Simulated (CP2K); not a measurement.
# MNDO run of AlF3 (SMILES [F][Al]([F])[F])

Aim: the vertical electron affinity of AlF3 at MNDO, from 2 runs. 

The calculation is run with CP2K 2026.2.

2 further runs of the same task are left out: 2 set aside as unsound or not needed.

## 1. The structure to begin with

AlF3 has 4 atoms, charge 0, and is taken as a singlet. SMILES: `[F][Al]([F])[F]`. Geometry: a GFN2-xTB relaxation, a rough one for these elements and not checked as a minimum.

Bond lengths: F1–Al2 1.631 Å, Al2–F3 1.631 Å, Al2–F4 1.631 Å. Angles: F1–Al2–F3 120.0°, F1–Al2–F4 120.0°, F3–Al2–F4 120.0°.

## 2. Energy and forces at MNDO

File mol.inp:

```
&GLOBAL
  PROJECT mol
  RUN_TYPE ENERGY_FORCE
  PRINT_LEVEL MEDIUM
&END GLOBAL
&FORCE_EVAL
  METHOD QS
  &DFT
    CHARGE 0
    MULTIPLICITY 1
    &QS
      METHOD MNDO
      EPS_DEFAULT 1.0E-10
      &SE
        &COULOMB
          CUTOFF [angstrom] 50
          RC_RANGE [angstrom] 0
        &END COULOMB
        &EXCHANGE
          CUTOFF [angstrom] 50
          RC_RANGE [angstrom] 0
        &END EXCHANGE
      &END SE
    &END QS
    ! cluster boundary conditions
    &POISSON
      PERIODIC NONE
      POISSON_SOLVER ANALYTIC
    &END POISSON
    &SCF
      SCF_GUESS ATOMIC
      EPS_SCF 1.0E-06
      MAX_SCF 80
      ADDED_MOS 2
      &DIAGONALIZATION
        ALGORITHM STANDARD
      &END DIAGONALIZATION
      &MIXING
        METHOD DIRECT_P_MIXING
        ALPHA 0.4
      &END MIXING
    &END SCF
    &PRINT
      &MOMENTS
        PERIODIC F
        REFERENCE COM
        MAX_MOMENT 1
      &END MOMENTS
      &MO ON
        ENERGIES T
        OCCUPATION_NUMBERS T
        NDIGITS 6
        &EACH
          QS_SCF 0
        &END EACH
        ADD_LAST NUMERIC
      &END MO
      &HIRSHFELD OFF
      &END HIRSHFELD
    &END PRINT
  &END DFT
  &SUBSYS
    ! box in angstrom
    &CELL
      ABC [angstrom] 14.3 14.1 13.9
      PERIODIC NONE
    &END CELL
    &COORD
      UNIT bohr
      F      1.6122576    -1.3978682     2.2249824
      Al    -0.0001323     0.0001512     0.0001701
      F     -2.7496649    -1.1114235    -0.8415895
      F      1.1375395     2.5091406    -1.3835819
    &END COORD
    &TOPOLOGY
      &CENTER_COORDINATES
      &END CENTER_COORDINATES
    &END TOPOLOGY
  &END SUBSYS
  &PRINT
    &FORCES ON
    &END FORCES
  &END PRINT
&END FORCE_EVAL
```

On the command line:

```sh
OMP_NUM_THREADS=1 cp2k.psmp -i mol.inp > mol.out 2>&1
```

The program printed:

```text
CP2K| version string:                                       CP2K version 2026.2
[...]
 GLOBAL| Method name                                                        CP2K
[...]
 GLOBAL| Run type                                                   ENERGY_FORCE
[...]
                             - Atoms:                                          4
[...]
                             - Spherical basis functions:                     16
[...]
 Number of electrons:                                                         24
[...]
     1 P_Mix/Diag. 0.40E+00    0.0     0.54518609       -51.6620666098 -5.17E+01
[...]
    13 DIIS/Diag.  0.85E-07    0.0     0.00000007       -54.8659525086 -1.07E-11
  *** SCF run converged in    13 steps ***
  Core-core repulsion energy [eV]:                           1172.42320465520720
  Core Hamiltonian energy [eV]:                             -2593.75651173453480
  Two-electron integral energy [eV]:                         -143.29037457532593
  Electronic energy [eV]:                                   -2665.40169902219804
  Total energy [eV]:                                        -1492.97849436699039
  Atomic reference energy [eV]:                              1480.43987096542696
  Heat of formation [kcal/mol]:                              -289.14754760702715
[...]
 SE_DIPOLE| Moment [Debye]          0.00080915      -0.00091852      -0.00106786
 SE_DIPOLE| Derivative [a.u.]       0.00000000       0.00000000       0.00000000
 ENERGY| Total FORCE_EVAL ( QS ) energy [hartree]            -54.865952508595953
 FORCES| Atomic forces [hartree/bohr]
 FORCES|   Atom     x               y               z               |f|
 FORCES|      1 -1.53337240E-02  1.32950951E-02 -2.11497889E-02   2.93120490E-02
 FORCES|      2  1.27884970E-05 -1.40346192E-05 -1.87791569E-05   2.67052977E-05
 FORCES|      3  2.61423414E-02  1.05732807E-02  8.00762101E-03   2.93144721E-02
 FORCES|      4 -1.08214059E-02 -2.38543412E-02  1.31609470E-02   2.93145518E-02
 FORCES| Sum     3.33066907E-16  0.00000000E+00  0.00000000E+00
 FORCES| Total atomic force                                       3.33066907E-16
[...]
```

It took 0.45 s on 1 thread of Arm Neoverse N1, shared host; peak memory 0.14 GiB.

## 3. The doublet anion

File gas.inp:

```
&GLOBAL
 PROJECT_NAME gas
 RUN_TYPE ENERGY_FORCE
 PRINT_LEVEL MEDIUM
&END
&FORCE_EVAL
 METHOD QUICKSTEP
 &DFT
  CHARGE -1
  MULTIPLICITY 2
  UKS T
  &QS
   METHOD MNDO
   EPS_DEFAULT 1.0E-10
   &SE
    &COULOMB
     CUTOFF [angstrom] 50
     RC_RANGE [angstrom] 0
    &END
    &EXCHANGE
     CUTOFF [angstrom] 50
     RC_RANGE [angstrom] 0
    &END
   &END
  &END
  &POISSON
   PERIODIC NONE
   POISSON_SOLVER ANALYTIC
  &END
  &SCF
   SCF_GUESS ATOMIC
   EPS_SCF 1.0E-06
   MAX_SCF 150
   ADDED_MOS 8
   &DIAGONALIZATION
    ALGORITHM STANDARD
   &END
   &MIXING
    METHOD DIRECT_P_MIXING
    ALPHA 0.4
   &END
  &END
  &PRINT
   &MOMENTS
    PERIODIC F
    REFERENCE COM
    MAX_MOMENT 1
   &END
   &MO ON
    ENERGIES T
    OCCUPATION_NUMBERS T
    NDIGITS 6
    &EACH
     QS_SCF 0
    &END
    ADD_LAST NUMERIC
   &END
   &HIRSHFELD OFF
   &END
  &END
 &END
 &SUBSYS
  &CELL
   ABC 14.3 14.1 13.9
   PERIODIC NONE
  &END
  &COORD
   UNIT bohr
   F      1.6122576    -1.3978682     2.2249824
   Al    -0.0001323     0.0001512     0.0001701
   F     -2.7496649    -1.1114235    -0.8415895
   F      1.1375395     2.5091406    -1.3835819
  &END
  &TOPOLOGY
   &CENTER_COORDINATES
   &END
  &END
 &END
 &PRINT
  &FORCES ON
  &END
 &END
&END
```

On the command line:

```sh
OMP_NUM_THREADS=1 cp2k.psmp -i gas.inp > gas.out 2>&1
```

The program printed:

```text
CP2K| version string:                                       CP2K version 2026.2
[...]
 GLOBAL| Method name                                                        CP2K
[...]
 GLOBAL| Run type                                                   ENERGY_FORCE
[...]
 *** WARNING in qs_environment.F:2191 :: More ADDED_MOs requested for beta ***
 *** spin than available.                                                  ***
 *** WARNING in qs_environment.F:2210 :: More added MOs requested than     ***
 *** available. The full set of unoccupied MOs will be used. Use           ***
 *** 'ADDED_MOS -1' to always use all available MOs and to get rid of this ***
[...]
                             - Atoms:                                          4
[...]
                             - Spherical basis functions:                     16
[...]
 Number of electrons:                                                         13
[...]
     1 P_Mix/Diag. 0.40E+00    0.0     0.59373128       -52.1521382585 -5.22E+01
[...]
    15 DIIS/Diag.  0.20E-06    0.0     0.00000038       -54.8272626702 -2.38E-11
  *** SCF run converged in    15 steps ***
  Core-core repulsion energy [eV]:                           1172.42320465520720
  Core Hamiltonian energy [eV]:                             -2626.97215472267089
  Two-electron integral energy [eV]:                          -74.75348051228850
  Electronic energy [eV]:                                   -2664.34889497881522
  Total energy [eV]:                                        -1491.92569032360802
  Atomic reference energy [eV]:                              1480.43987096542696
  Heat of formation [kcal/mol]:                              -264.86930768342995
[...]
 SE_DIPOLE| Moment [Debye]          0.00509157      -0.00668162      -0.00796046
 SE_DIPOLE| Derivative [a.u.]       0.00000000       0.00000000       0.00000000
 ENERGY| Total FORCE_EVAL ( QS ) energy [hartree]            -54.827262670221089
 FORCES| Atomic forces [hartree/bohr]
 FORCES|   Atom     x               y               z               |f|
 FORCES|      1  1.25771391E-02 -1.08811896E-02  1.75144352E-02   2.41524359E-02
 FORCES|      2  1.60993017E-04 -2.08182194E-04 -2.48690734E-04   3.62085154E-04
 FORCES|      3 -2.15956885E-02 -8.63713425E-03 -6.51011375E-03   2.41527521E-02
 FORCES|      4  8.85755639E-03  1.97265061E-02 -1.07556307E-02   2.41510857E-02
 FORCES| Sum     6.66133815E-16  2.77555756E-16 -1.11022302E-16
 FORCES| Total atomic force                                       7.30135199E-16
[...]
```

Run time: 0.46 s. Hardware: 1 thread of Arm Neoverse N1, shared host; peak memory 0.14 GiB.

## 4. What came out

At MNDO:

| quantity | value |
| --- | --- |
| singlet AlF3: total energy | -54.86595 Eh |
| singlet AlF3: dipole moment | 0.00 D |
| singlet AlF3: HOMO energy | -14.47 eV |
| singlet AlF3: LUMO energy | 0.64 eV |
| singlet AlF3: HOMO–LUMO gap | 15.11 eV |
| singlet AlF3: heat of formation at this unrelaxed shape | -289.1 kcal/mol |
| singlet AlF3: largest force on an atom | 1.507 eV/Å |
| doublet anion: total energy | -54.82726 Eh |
| doublet anion: HOMO energy (highest over α and β) | 0.99 eV |
| doublet anion: LUMO energy (lowest over α and β) | 6.82 eV |
| doublet anion: heat of formation at this unrelaxed shape | -264.9 kcal/mol |
| doublet anion: largest force on an atom | 1.242 eV/Å |
| vertical electron affinity (to the doublet anion) | -1.053 eV |

What this shows: The anion lies 1.05 eV (24 kcal/mol) above the neutral: the electron isn't bound at this level. The largest force (singlet AlF3) is 1.51 eV/Å: the shape isn't a stationary point for this species at this level. The HOMO (doublet anion) lies at positive energy, 0.99 eV: the electron is unbound at this level or held by a compact basis; values depend on the basis.
